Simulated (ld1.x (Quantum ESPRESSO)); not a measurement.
# Fr: generating and testing a PAW potential

Do these settings give a usable potential? It is generated, then checked for transferability, scattering, ghosts and hardness.

Method: ld1.x (Quantum ESPRESSO) 7.5, PBE, scalar-relativistic.

## (1) The atom and the settings

Typed settings, in words:

- element: francium (Fr, Z = 87)
- type: PAW
- frozen core: [Xe] 4f14 5d10
- valence charge: 9
- reference configuration: 6s2 6p6 7s1 7p0
- partial waves: 6s (bound): rcut 2.40, rcutus 2.75 bohr; 7s (bound): rcut 2.40, rcutus 2.75 bohr; 6p (bound): rcut 3.10, rcutus 3.65 bohr; 7p (bound, empty): rcut 3.10, rcutus 3.65 bohr; 6d channel at 0.1 Ry: rc 2.80 bohr
- local potential: the d channel
- core correction: a·sin(br)/r model core inside 1.98 bohr
- augmentation charge: GAUSS, radius 2.40 bohr

The outer shells as boxes (Hund's rule for the drawing; the calculation is spin-unpolarised):

```
[Xe] core
4f [↑↓][↑↓][↑↓][↑↓][↑↓][↑↓][↑↓]
5d [↑↓][↑↓][↑↓][↑↓][↑↓]
6s [↑↓]
6p [↑↓][↑↓][↑↓]
7s [↑ ]
7p [  ][  ][  ]
```

An earlier all-electron run gives the scale for the radii.

All-electron outer shells of the reference configuration (PBE, scalar-relativistic, ld1.x):

| shell | level (eV) | outermost node (bohr) | outermost maximum (bohr) |
| --- | --- | --- | --- |
| 5d | -57.62 | 0.47 | 0.90 |
| 6s | -28.45 | 0.88 | 1.58 |
| 6p | -12.21 | 1.01 | 1.93 |
| 7s | -2.17 | 2.12 | 4.58 |
| 7p | -0.61 | 2.81 | 7.00 |
| 6d | -0.22 | 1.29 | 4.81 |

## (2) Generation

Contents of Fr.in:

```
 &input
   title='Fr', zed=87., rel=1, dft='PBE', iswitch=3,
   config='[Rn] 6d-2 7s1 7p0',
   nld=3, rlderiv=3.95, eminld=-4.0, emaxld=5.0, deld=0.02
 /
 &inputp
   pseudotype=3, lpaw=.true., tm=.true., lloc=2,
   nlcc=.true., rcore=1.98,
   which_augfun='GAUSS', rmatch_augfun=2.40,
   file_pseudopw='Fr.UPF', file_wfcaegen='ae.wfc', file_wfcncgen='nc.wfc', file_beta='beta', file_chi='chi', file_wfcusgen='us.wfc'
 /
5
6S  1  0   2.00   0.00  2.40  2.75  0.0
7S  2  0   1.00   0.00  2.40  2.75  0.0
6P  2  1   6.00   0.00  3.10  3.65  0.0
7P  3  1   0.00   0.00  3.10  3.65  0.0
6D  3  2  -2.00   0.10  2.80  2.80  0.0
 &test
   configts(1)='6s2 6p6 7s1 7p0'
 /
```

Run with:

```sh
$ ld1.x < Fr.in > Fr.out
```

Output in Fr.out (without the banner and most projector matrices):

```text
     Program LD1 v.7.5
     --------------------------- All-electron run ----------------------------

     Fr
     scalar relativistic calculation

     atomic number is 87.00
     dft =PBE   lsd =0 sic =0 latt =0  beta=0.20 tr2=1.0E-14
     Exchange-correlation= PBE
                           (   1   4   3   4   0   0   0)
     mesh =1287 r(mesh) = 100.39294 a.u. xmin = -7.00 dx = 0.01250
     1 Ry =  13.60569312 eV, c = 137.03599908

     n l     nl                  e(Ry)          e(Ha)          e(eV)
     1 0     1S 1( 2.00)     -7454.2557     -3727.1278   -101420.3152
     2 0     2S 1( 2.00)     -1363.6448      -681.8224    -18553.3321
     2 1     2P 1( 6.00)     -1152.1225      -576.0612    -15675.4247
     3 0     3S 1( 2.00)      -336.3703      -168.1851     -4576.5508
     3 1     3P 1( 6.00)      -276.7859      -138.3930     -3765.8646
     4 0     4S 1( 2.00)       -81.3830       -40.6915     -1107.2723
     4 1     4P 1( 6.00)       -61.8903       -30.9452      -842.0611
     3 2     3D 1(10.00)      -220.7715      -110.3858     -3003.7498
     5 0     5S 1( 2.00)       -16.3009        -8.1504      -221.7846
     5 1     5P 1( 6.00)       -10.5502        -5.2751      -143.5433
     4 2     4D 1(10.00)       -40.8189       -20.4095      -555.3701
     6 0     6S 1( 2.00)        -2.0914        -1.0457       -28.4553
     5 2     5D 1(10.00)        -4.2350        -2.1175       -57.6198
     4 3     4F 1(14.00)       -17.9464        -8.9732      -244.1736
     6 1     6P 1( 6.00)        -0.8972        -0.4486       -12.2075
     7 0     7S 1( 1.00)        -0.1594        -0.0797        -2.1693
     7 1     7P 1( 0.00)        -0.0445        -0.0223        -0.6055

     final scf error:  1.7E-15 reached in  26 iterations

     Etot =  -48517.208602 Ry,  -24258.604301 Ha, -660110.251428 eV

     Ekin =   55907.774861 Ry,   27953.887430 Ha,  760664.027947 eV
     Encl = -121919.753412 Ry,  -60959.876706 Ha,-1658802.750553 eV
     Eh   =   18350.519882 Ry,    9175.259941 Ha,  249671.542162 eV
     Exc  =    -855.749933 Ry,    -427.874967 Ha,  -11643.070984 eV

     normalization and overlap integrals

     s(1S/1S) =  1.000000  <r> =   0.0148  <r2> =    0.0003  r(max) =   0.0090
     s(2S/2S) =  1.000000  <r> =   0.0622  <r2> =    0.0046  r(max) =   0.0528
     s(2P/2P) =  1.000000  <r> =   0.0572  <r2> =    0.0040  r(max) =   0.0443
     s(3S/3S) =  1.000000  <r> =   0.1604  <r2> =    0.0295  r(max) =   0.1491
     s(3P/3P) =  1.000000  <r> =   0.1635  <r2> =    0.0310  r(max) =   0.1491
     s(4S/4S) =  1.000000  <r> =   0.3501  <r2> =    0.1382  r(max) =   0.3317
     s(4P/4P) =  1.000000  <r> =   0.3751  <r2> =    0.1597  r(max) =   0.3531
     s(3D/3D) =  1.000000  <r> =   0.1484  <r2> =    0.0258  r(max) =   0.1220
     s(5S/5S) =  1.000000  <r> =   0.7497  <r2> =    0.6284  r(max) =   0.7023
     s(5P/5P) =  1.000000  <r> =   0.8475  <r2> =    0.8070  r(max) =   0.7859
     s(4D/4D) =  1.000000  <r> =   0.3914  <r2> =    0.1764  r(max) =   0.3576
     s(6S/6S) =  1.000000  <r> =   1.7622  <r2> =    3.4830  r(max) =   1.5826
     s(5D/5D) =  1.000000  <r> =   1.0341  <r2> =    1.2213  r(max) =   0.9018
     s(4F/4F) =  1.000000  <r> =   0.3972  <r2> =    0.1863  r(max) =   0.3156
     s(6P/6P) =  1.000000  <r> =   2.2592  <r2> =    5.7989  r(max) =   1.9330
     s(7S/7S) =  1.000000  <r> =   5.5138  <r2> =   34.7146  r(max) =   4.5795
     s(7P/7P) =  1.000000  <r> =   8.5605  <r2> =   84.0923  r(max) =   7.0048

     ------------------------ End of All-electron run ------------------------

     --------------------- Generating PAW atomic setup --------------------

      Generating local pot.: lloc=2, matching radius rcloc =   2.8000

      Computing core charge for nlcc:

       r > 1.98 : true rho core
       r < 1.98 : rho core = a sin(br)/r    a=   1.16  b=   1.42

      Integrated core pseudo-charge :   1.92
      Wfc-us  6S rcutus= 2.743  Estimated cut-off energy=     7.29 Ry
      Wfc-us  7S rcutus= 2.743  Estimated cut-off energy=    14.52 Ry
      Wfc-us  6P rcutus= 3.611  Estimated cut-off energy=     6.55 Ry
      Wfc-us  7P rcutus= 3.611  Estimated cut-off energy=    12.09 Ry

     Required augmentation: GAUSS   radius:    2.400000
     Message from routine us2paw:
     GAUSS augmentation functions are ususally harder than BESSEL; use BESSEL instead unless you have discontinuity in local potential

     Estimated PAW energy = -885.424004 Ryd

     The PAW screened D coefficients
    -0.16674     0.06117     0.00000     0.00000
     0.06117    -0.02107     0.00000     0.00000
     0.00000     0.00000    -0.45219    -0.02028
     0.00000     0.00000    -0.02028    -0.06137

     The PAW descreened D coefficients (US)
    -0.86654    -0.35054     0.00000     0.00000
    -0.35054    -0.21919     0.00000     0.00000
     0.00000     0.00000     0.34282    -0.26151
     0.00000     0.00000    -0.26151    -0.26144

     ------------------- End of pseudopotential generation -------------------

     [... the all-electron block is printed once more ...]


     Computing logarithmic derivative in   3.96641
     Computing logarithmic derivative in   3.96641
     Computing the partial wave expansion
     R is outside the sphere for l=    0 j= 0.00
     R is outside the sphere for l=    0 j= 0.00
     R is outside the sphere for l=    1 j= 0.00
     R is outside the sphere for l=    1 j= 0.00
       no projector for channel:   2

     ---------------------- Testing the pseudopotential ----------------------

     Fr
     scalar relativistic calculation

     atomic number is 87.00   valence charge is  9.00
     dft = SLA  PW   PBX  PBC   lsd =0 sic =0 latt =0  beta=0.20 tr2=1.0E-14
     mesh =1287 r(mesh) = 100.39294 xmin = -7.00 dx = 0.01250

     n l     nl             e AE (Ry)        e PS (Ry)    De AE-PS (Ry)
     1 0     6S   1( 2.00)       -2.09143       -2.09141       -0.00001
     2 1     6P   1( 6.00)       -0.89723       -0.89722       -0.00001
     2 0     7S   1( 1.00)       -0.15944       -0.15944       -0.00000
     3 1     7P   1( 0.00)       -0.04450       -0.04450       -0.00000

     eps = 6.8E-15  iter =  5

     Etot =  -48517.208602 Ry,  -24258.604301 Ha, -660110.251428 eV
     Etotps =  -885.424002 Ry,    -442.712001 Ha,  -12046.807250 eV

     Ekin =      85.660365 Ry,      42.830183 Ha,    1165.468640 eV
     Encl =    -145.853016 Ry,     -72.926508 Ha,   -1984.431373 eV
     Ehrt =      30.518624 Ry,      15.259312 Ha,     415.227031 eV
     Ecxc =    -855.749975 Ry,    -427.874987 Ha,  -11643.071548 eV
     (Ecc =      -1.304330 Ry,      -0.652165 Ha,     -17.746318 eV)

     ---------------------- End of pseudopotential test ----------------------
```

It took 1.6 s on 1 thread of Neoverse-V1, shared host. This counts the later configuration tests of the new file too.

Partial waves on a coarse radial grid (AE all-electron, PS pseudo):

```tsv
r (bohr)	6s AE	6s PS	6p AE	6p PS
0.182	0.0271	0.2485	-0.0035	0.0134
0.365	0.1147	0.4832	0.1605	0.0526
0.548	-0.4493	0.6888	-0.2825	0.1143
0.730	-0.3531	0.8534	-0.3736	0.1929
0.912	0.0808	0.9709	-0.1587	0.2821
1.095	0.4956	1.0384	0.1454	0.3754
1.277	0.7613	1.0563	0.4112	0.4643
1.460	0.8820	1.0298	0.6015	0.5432
1.642	0.8963	0.9673	0.7147	0.6060
1.825	0.8446	0.8785	0.7658	0.6493
2.007	0.7587	0.7750	0.7710	0.6710
2.190	0.6588	0.6661	0.7447	0.6713
2.372	0.5589	0.5615	0.6992	0.6522
2.555	0.4653	0.4657	0.6425	0.6170
2.738	0.3821	0.3821	0.5813	0.5701
2.920	0.3109	0.3109	0.5199	0.5164
3.102	0.2509	0.2509	0.4608	0.4604
3.285	0.2009	0.2009	0.4052	0.4054
3.468	0.1600	0.1600	0.3543	0.3544
3.650	0.1271	0.1271	0.3086	0.3086
3.832	0.1006	0.1006	0.2679	0.2679
4.015	0.0793	0.0793	0.2316	0.2316
4.198	0.0623	0.0623	0.1998	0.1998
4.380	0.0490	0.0490	0.1721	0.1721
4.562	0.0384	0.0384	0.1480	0.1480
4.745	0.0300	0.0300	0.1270	0.1270
```

## (3) Configuration tests

Contents of Fr.test.in:

```
 &input
   title='Fr', zed=87., rel=1, dft='PBE', iswitch=2,
   config='[Rn] 6d-2 7s1 7p0'
 /
 &test
   file_pseudo='Fr.UPF', nconf=6,
   configts(1)='6s2 6p6 7s1 7p0',
   configts(2)='6s2 6p6 7s0 7p0',
   configts(3)='6s2 6p6 7s0.5 7p0',
   configts(4)='6s2 6p6 7s0 7p1',
   configts(5)='6s1 6p6 7s1 7p0',
   configts(6)='6s2 6p5 7s1 7p0'
 /
```

Run with:

```sh
$ ld1.x < Fr.test.in > Fr.test.out
```

Fr.test.out, the pseudopotential blocks:

```text
     ---------------------- Testing the pseudopotential ----------------------

     Fr
     scalar relativistic calculation

     atomic number is 87.00   valence charge is  9.00
     dft =SLA  PW   PBX  PBC   lsd =0 sic =0 latt =0  beta=0.20 tr2=1.0E-14
     mesh =1287 r(mesh) = 100.39294 xmin = -7.00 dx = 0.01250

     n l     nl             e AE (Ry)        e PS (Ry)    De AE-PS (Ry)
     1 0     6S   1( 2.00)       -2.09143       -2.09141       -0.00001
     2 1     6P   1( 6.00)       -0.89723       -0.89722       -0.00001
     2 0     7S   1( 1.00)       -0.15944       -0.15944       -0.00000
     3 1     7P   1( 0.00)       -0.04450       -0.04450       -0.00000

     eps = 6.8E-15  iter =  5

     Etot =  -48517.208602 Ry,  -24258.604301 Ha, -660110.251427 eV
     Etotps =  -885.424002 Ry,    -442.712001 Ha,  -12046.807250 eV

     Ekin =      85.660365 Ry,      42.830183 Ha,    1165.468640 eV
     Encl =    -145.853016 Ry,     -72.926508 Ha,   -1984.431373 eV
     Ehrt =      30.518624 Ry,      15.259312 Ha,     415.227031 eV
     Ecxc =    -855.749975 Ry,    -427.874987 Ha,  -11643.071548 eV
     (Ecc =      -1.304330 Ry,      -0.652165 Ha,     -17.746318 eV)

     ---------------------- End of pseudopotential test ----------------------

     ---------------------- Testing the pseudopotential ----------------------

     Fr
     [...]
     n l     nl             e AE (Ry)        e PS (Ry)    De AE-PS (Ry)
     1 0     6S   1( 2.00)       -2.47981       -2.47931       -0.00050
     2 1     6P   1( 6.00)       -1.27992       -1.27961       -0.00031
     2 0     7S   1( 0.00)       -0.43689       -0.43686       -0.00003
     3 1     7P   1( 0.00)       -0.24530       -0.24537        0.00007

     eps = 8.5E-15  iter = 10

     Etot =  -48516.911994 Ry,  -24258.455997 Ha, -660106.215868 eV
     Etotps =  -885.127400 Ry,    -442.563700 Ha,  -12042.771773 eV
     dEtot_ae =       0.296608 Ry
     dEtot_ps =       0.296602 Ry,   Delta E=       0.000006 Ry

     [...]
     ---------------------- End of pseudopotential test ----------------------

     ---------------------- Testing the pseudopotential ----------------------

     Fr
     [...]
     n l     nl             e AE (Ry)        e PS (Ry)    De AE-PS (Ry)
     1 0     6S   1( 2.00)       -2.27376       -2.27355       -0.00021
     2 1     6P   1( 6.00)       -1.07753       -1.07739       -0.00013
     2 0     7S   1( 0.50)       -0.29443       -0.29441       -0.00002
     3 1     7P   1( 0.00)       -0.14746       -0.14747        0.00001

     eps = 9.2E-15  iter =  7

     Etot =  -48517.095869 Ry,  -24258.547934 Ha, -660108.717608 eV
     Etotps =  -885.311266 Ry,    -442.655633 Ha,  -12045.273406 eV
     dEtot_ae =       0.112734 Ry
     dEtot_ps =       0.112735 Ry,   Delta E=      -0.000002 Ry

     [...]
     ---------------------- End of pseudopotential test ----------------------

     ---------------------- Testing the pseudopotential ----------------------

     Fr
     [...]
     n l     nl             e AE (Ry)        e PS (Ry)    De AE-PS (Ry)
     1 0     6S   1( 2.00)       -2.20047       -2.19958       -0.00090
     2 1     6P   1( 6.00)       -1.00254       -1.00200       -0.00054
     2 0     7S   1( 0.00)       -0.21564       -0.21556       -0.00008
     3 1     7P   1( 1.00)       -0.09354       -0.09354        0.00000

     eps = 2.0E-15  iter =  9

     Etot =  -48517.090508 Ry,  -24258.545254 Ha, -660108.644679 eV
     Etotps =  -885.305963 Ry,    -442.652981 Ha,  -12045.201251 eV
     dEtot_ae =       0.118094 Ry
     dEtot_ps =       0.118039 Ry,   Delta E=       0.000055 Ry

     [...]
     ---------------------- End of pseudopotential test ----------------------
```

2 tests gave no usable energy difference (6s1 6p6 7s1 7p0; 6s2 6p5 7s1 7p0); the test run stopped with "negative rho".

The tests as a table, with energies relative to 6s2 6p6 7s1 7p0.

| valence configuration | charge | ΔE all-electron (eV) | error AE − PS (meV) |
| --- | --- | --- | --- |
| 6s2 6p6 7s0 7p0 | +1 | 4.036 | +0.1 |
| 6s2 6p6 7s0.5 7p0 | +0.5 | 1.534 | 0.0 |
| 6s2 6p6 7s0 7p1 | 0 | 1.607 | +0.7 |

## (4) Logarithmic derivatives

Taken from the files of the generation run. The phase is arctan(r·u′/u) with u = r·R, unwrapped, with energies in Ry. A pole is an energy at which the radial function vanishes at the test radius. The pseudo phase is shifted by a multiple of π to meet the all-electron one at the reference energy. Levels narrower than the energy grid can be missing from the poles. The last column is the largest difference on the grid between −1 and +1 Ry.

| channel | radius (bohr) | reference (Ry) | poles AE | poles PS | window around the reference with phases within 0.05 rad (Ry) | largest difference near zero (rad) |
| --- | --- | --- | --- | --- | --- | --- |
| s | 3.97 | -0.16 | -2.07, 1.30 | -2.07, 1.29 | below 2.7 | 0.001 |
| p | 3.97 | -0.04 | -0.79, 2.33 | -0.79, 2.32 | below 4.1 | 0.007 |
| d | 3.97 | 0.10 | 0.70, 4.05 | 0.70, 3.79 | below 1.7 | 0.002 |

Phases (rad) along the scan:

```tsv
E (Ry)	p AE	p PS	d AE	d PS
-4.00	1.438	1.438	1.444	1.444
-3.52	1.428	1.428	1.435	1.435
-3.04	1.415	1.415	1.424	1.424
-2.56	1.398	1.398	1.411	1.410
-2.08	1.371	1.371	1.392	1.392
-1.60	1.321	1.321	1.365	1.365
-1.12	1.065	1.065	1.320	1.319
-0.64	-1.688	-1.688	1.222	1.221
-0.16	-1.857	-1.857	0.773	0.772
0.32	-2.151	-2.151	-1.295	-1.295
0.80	-3.632	-3.639	-1.607	-1.610
1.28	-4.447	-4.450	-1.755	-1.764
1.76	-4.620	-4.622	-2.033	-2.092
2.24	-4.700	-4.702	-3.689	-3.952
2.72	-4.758	-4.758	-4.458	-4.508
3.20	-4.817	-4.815	-4.607	-4.635
3.68	-4.907	-4.898	-4.676	-4.700
4.16	-5.166	-5.092	-4.722	-4.750
4.64	-6.880	-6.229	-4.764	-4.806
```

## (5) Plane-wave convergence, by spherical Bessel functions

This step uses the generator's waves and projectors in a separate script. Basis: spherical Bessel functions vanishing at 20 bohr, q² up to the cutoff; potential fixed at the reference.

All-electron valence levels (Ry): 6s -2.0914, 7s -0.1594, 6p -0.8972, 7p -0.0445. The lowest levels of each channel (Ry) by cutoff; the last column sums, over occupied levels, occupation times the distance from the level at 400 Ry. A positive value at high cutoff is not a bound level.

```tsv
cutoff (Ry)	s #1	s #2	p #1	p #2	d #1	f #1	Σ f·Δε (mRy)
8	-2.0912	-0.1580	-0.8971	-0.0425	-0.0152	0.0777	2.8
10	-2.0912	-0.1590	-0.8972	-0.0434	-0.0152	0.0777	1.2
12	-2.0913	-0.1593	-0.8972	-0.0435	-0.0152	0.0777	0.4
15	-2.0914	-0.1594	-0.8972	-0.0435	-0.0152	0.0777	0.1
18	-2.0914	-0.1594	-0.8972	-0.0435	-0.0152	0.0777	0.0
400	-2.0914	-0.1594	-0.8972	-0.0436	-0.0152	0.0777	0.0
```

The sum stays within 10 mRy from 8 Ry and within 1 mRy from 12 Ry. The sum leaves out empty levels, which can need more. Ghost test: no level below the all-electron spectrum of its channel (s, p, d, f tested).

## (6) Summary of results

```
                                                quantity                                             value
               cutoffs for 10 and 1 mRy, occupied levels                                    8 Ry and 12 Ry
                                            bound ghosts                                        none found
                            largest test error (AE − PS)  +0.7 meV, for 6s2 6p6 7s0 7p1 (2 tests unsolved)
largest phase difference near zero energy, channels read                                         0.007 rad
         lowest eigenvalue of the overlap (Bessel basis)                                         0.057 (p)
```

By total energies transferability is very good where solved: the largest error is 0.7 meV on 1.6 eV, for 6s2 6p6 7s0 7p1. The test run broke off, so later configurations gave nothing; the verdict rests on few tests. The potential is soft on the atom at that tolerance: the looser tolerance needs 8 Ry. The slowest occupied level is 7s: taken alone it needs 10 Ry to come within 1 mRy, against 8 Ry for 6s. The Bessel-basis test finds no level below the valence levels. Near zero energy the phases of the channels with partial waves agree within 0.007 rad. All of this concerns the isolated atom, not yet a solid.
